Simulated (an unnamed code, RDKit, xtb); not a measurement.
# C4H6FNS: which of the isomers drawn lies lowest?, part 2 of 2

A sample of isomers of C4H6FNS is drawn. Aim: find which of them has the lowest free energy at 298.15 K, then its properties. The sample is small against all isomers, and the most stable one of this formula need not be in it.

xtb, the unnamed code and PySCF; isolated molecules. The steps go on from the part before.

### 10 c846a at MP2/def2-TZVPP

input.yaml reads:

```yaml
crystal:
  periodic: [false, false, false]
  atoms:
    - {symbol: C, position_ang: [-0.178201, -0.207466, 1.492545]}
    - {symbol: C, position_ang: [-0.030796, 0.630984, 0.217040]}
    - {symbol: C, position_ang: [-1.355031, -1.259717, -0.334256]}
    - {symbol: C, position_ang: [-0.652521, -1.565595, 0.980942]}
    - {symbol: F, position_ang: [-1.167125, 0.355127, 2.285514]}
    - {symbol: N, position_ang: [-0.957654, -0.018915, -0.693604]}
    - {symbol: S, position_ang: [-2.363793, -2.249755, -1.177242]}
    - {symbol: H, position_ang: [0.747540, -0.244789, 2.087262]}
    - {symbol: H, position_ang: [-0.303256, 1.679174, 0.413022]}
    - {symbol: H, position_ang: [1.007728, 0.603593, -0.162863]}
    - {symbol: H, position_ang: [-1.266209, 0.384722, -1.571338]}
    - {symbol: H, position_ang: [-1.316573, -2.069680, 1.694585]}
    - {symbol: H, position_ang: [0.198231, -2.236971, 0.776816]}
basis:
  gaussian: {orbitals: def2-TZVPP}
correlation: {method: mp2, frozen_orbitals: {C: 1, H: 0, S: 5, F: 1, "N": 1}}
```

Command:

```bash
$ dft run input.yaml --threads 4 --pin off --max-ram 7830MiB --events-out events.jsonl --progress --plain --runs-dir runs
```

Output:

```text
Warning: RAYON_NUM_THREADS=4 ignored (pool sized by the plan → 4); use --threads N
Functional definition: HF
  name "HF"
  exchange = exact_x
  correlation = 0
1888 factors; integrals over basis functions are off by at most 1.0e-3 eV
mean field evaluation 1: about -19221.1455 eV, gradient 3.7e1 eV
mean field evaluation 2: about -19221.5079 eV, gradient 3.7e1 eV
mean field evaluation 4: about -19225.2568 eV, gradient 5.3e0 eV
mean field evaluation 8: about -19225.3367 eV, gradient 3.6e-1 eV
mean field evaluation 16: about -19225.3374 eV, gradient 1.7e-6 eV
mean field -19225.33744749 eV, -706.5181197935 hartree, gradient 1.7e-6 eV, S^2 0.000000; 0 other end points of the search recorded, 0 dependent functions left out
11 core orbitals not correlated: weight in the atoms' cores, before any rotation towards them, 1.000 or more for the frozen orbitals, at most 0.000 for the correlated occupied ones
reference -19225.33744749 eV, -706.5181197935 hartree; 20, 20 occupied and 281, 281 virtual orbitals, 1888 factors
second order -34.68380396 eV of doubles, -0.00000000 eV of singles
Total energy: -19260.02125145 eV, -707.7927260795 hartree
```

It took 8.1 s on 4 threads of Arm Neoverse V1, shared host; peak memory 1 GiB.

### 11 c062a at CCSD(T)/def2-SVP

input.yaml reads:

```yaml
crystal:
  periodic: [false, false, false]
  atoms:
    - {symbol: C, position_ang: [-0.968363, -0.480185, 1.595706]}
    - {symbol: C, position_ang: [-1.490655, 0.210596, 0.334495]}
    - {symbol: C, position_ang: [-0.301940, 0.124703, -0.634472]}
    - {symbol: C, position_ang: [0.047675, -1.498855, 1.066328]}
    - {symbol: F, position_ang: [-1.968736, -1.061347, 2.324815]}
    - {symbol: N, position_ang: [0.382725, -1.075988, -0.171214]}
    - {symbol: S, position_ang: [0.626032, -2.806837, 1.870341]}
    - {symbol: H, position_ang: [-0.427594, 0.221477, 2.258175]}
    - {symbol: H, position_ang: [-2.332838, -0.391792, -0.040598]}
    - {symbol: H, position_ang: [-1.841164, 1.237469, 0.503456]}
    - {symbol: H, position_ang: [-0.609128, 0.028441, -1.687201]}
    - {symbol: H, position_ang: [0.352888, 1.012626, -0.556570]}
    - {symbol: H, position_ang: [1.114719, -1.546551, -0.692877]}
basis:
  gaussian:
    orbitals: def2-SVP
correlation:
  method: ccsd_t
  frozen_orbitals: {C: 1, H: 0, S: 5, F: 1, "N": 1}
```

Command:

```bash
$ dft run input.yaml --threads 4 --pin off --max-ram 7830MiB --events-out events.jsonl --progress --plain --runs-dir runs
```

Output, shortened:

```text
Warning: RAYON_NUM_THREADS=4 ignored (pool sized by the plan → 4); use --threads N
[... 2 set-up lines as earlier in the session ...]
[...]
1326 factors; integrals over basis functions are off by at most 1.5e-3 eV
[...]
mean field -19211.62962751 eV, -706.0143667006 hartree, gradient 2.9e-6 eV, S^2 0.000000; 0 other end points of the search recorded, 0 dependent functions left out
11 core orbitals not correlated: weight in the atoms' cores, before any rotation towards them, 1.000 or more for the frozen orbitals, at most 0.000 for the correlated occupied ones
reference -19211.62962751 eV, -706.0143667006 hartree; 20, 20 occupied and 101, 101 virtual orbitals, 1326 factors
second order -27.56726768 eV of doubles, -0.00000000 eV of singles
cycle   1  -28.09891817 eV  change   -5.3e-1 eV  update   1.3e-1
[...]
cycle  10  -28.99822981 eV  change   -1.5e-6 eV  update   3.7e-5
perturbative correction -0.98327545 eV, -0.0361347065 hartree
Total energy: -19241.61113277 eV, -707.1161666967 hartree
```

It took 22 s on 4 threads of Arm Neoverse V1, shared host; peak memory 0.97 GiB.

For c296a the log finds that unrestricted Hartree-Fock orbitals lie lower, a sign to watch the closed-shell reference there.

### 12 Free energies and the winner

Energies in kcal/mol from c846a; G adds the thermal terms to the CCSD(T)/def2-SVP + MP2/def2-TZVPP - MP2/def2-SVP energy. The columns left of the relaxed level are at the tight-binding geometries.

```tsv
label	SMILES	spin	GFN2-xTB	HF/STO-3G	r2SCAN-D4/def2-SVP	B3LYP-D3(BJ)/def2-SVP	HF/def2-SVP	MP2/def2-SVP	CCSD(T)/def2-SVP + MP2/def2-TZVPP - MP2/def2-SVP	G	share at equilibrium	T1
c846a	F[C@@H]1CNC(=S)C1	singlet	0.0	0.0	0.0	0.0	0.0	0.0	0.0	0.0	99.8 %	0.015
c062a	F[C@@H]1CCNC1=S	singlet	4.1	0.9	2.8	3.2	4.3	3.0	3.7	3.8	0.2 %	0.015
c296a	C=C(F)C(=S)NC	singlet	24.9	43.6	15.4	13.5	18.5	17.8	16.8	14.1	< 0.1 %	0.017
```

Lowest found: c846a, `F[C@@H]1CNC(=S)C1`, a singlet. Bond lengths: C1–C2 1.534 Å, C1–C4 1.527 Å, C3–C4 1.522 Å, C1–F5 1.387 Å, C2–N6 1.453 Å, C3–N6 1.352 Å, C3–S7 1.646 Å, C1–H8 1.101 Å, C2–H9 1.101 Å, C2–H10 1.106 Å, N6–H11 1.014 Å, C4–H12 1.097 Å, C4–H13 1.103 Å. Some angles: C1–C2–N6 102.4°, C2–C1–C4 103.7°, C2–C1–F5 108.8°, C4–C1–F5 109.3°, C1–C4–C3 104.7°, C4–C3–N6 106.2°, C4–C3–S7 127.2°, N6–C3–S7 126.6°, C2–N6–C3 115.6°, C1–C2–H9 110.4°.

```xyz
13

C    -0.1782   -0.2075    1.4925
C    -0.0308    0.6310    0.2170
C    -1.3550   -1.2597   -0.3343
C    -0.6525   -1.5656    0.9809
F    -1.1671    0.3551    2.2855
N    -0.9577   -0.0189   -0.6936
S    -2.3638   -2.2498   -1.1772
H     0.7475   -0.2448    2.0873
H    -0.3033    1.6792    0.4130
H     1.0077    0.6036   -0.1629
H    -1.2662    0.3847   -1.5713
H    -1.3166   -2.0697    1.6946
H     0.1982   -2.2370    0.7768
```

### 13 What came out

What follows sums up all 2 parts.

```
                                 quantity                                                                    value
                   lowest structure found                                               F[C@@H]1CNC(=S)C1, singlet
                            next finalist                       F[C@@H]1CCNC1=S, singlet, 3.8 kcal/mol higher in G
share at equilibrium, among the finalists                                                                   99.8 %
                                   funnel  34 starts, 31 minima at GFN2-xTB, 9 screening runs, 4 relaxed, 3 ranked
```

What this shows: `F[C@@H]1CNC(=S)C1` comes out lowest. The margin of 3.8 kcal/mol over the next finalist is beyond the usual error of the last level; it says nothing of structures that weren't ranked. GFN2-xTB, HF/STO-3G, r2SCAN-D4/def2-SVP, B3LYP-D3(BJ)/def2-SVP, HF/def2-SVP and MP2/def2-SVP already put its bonding pattern lowest among the structures in one piece. Lowest found is not proven lowest: the search is finite, and each finalist counts with one conformer. Only 12 drawn patterns were tried, so whole families of isomers are missing, and the result ranks this sample alone.
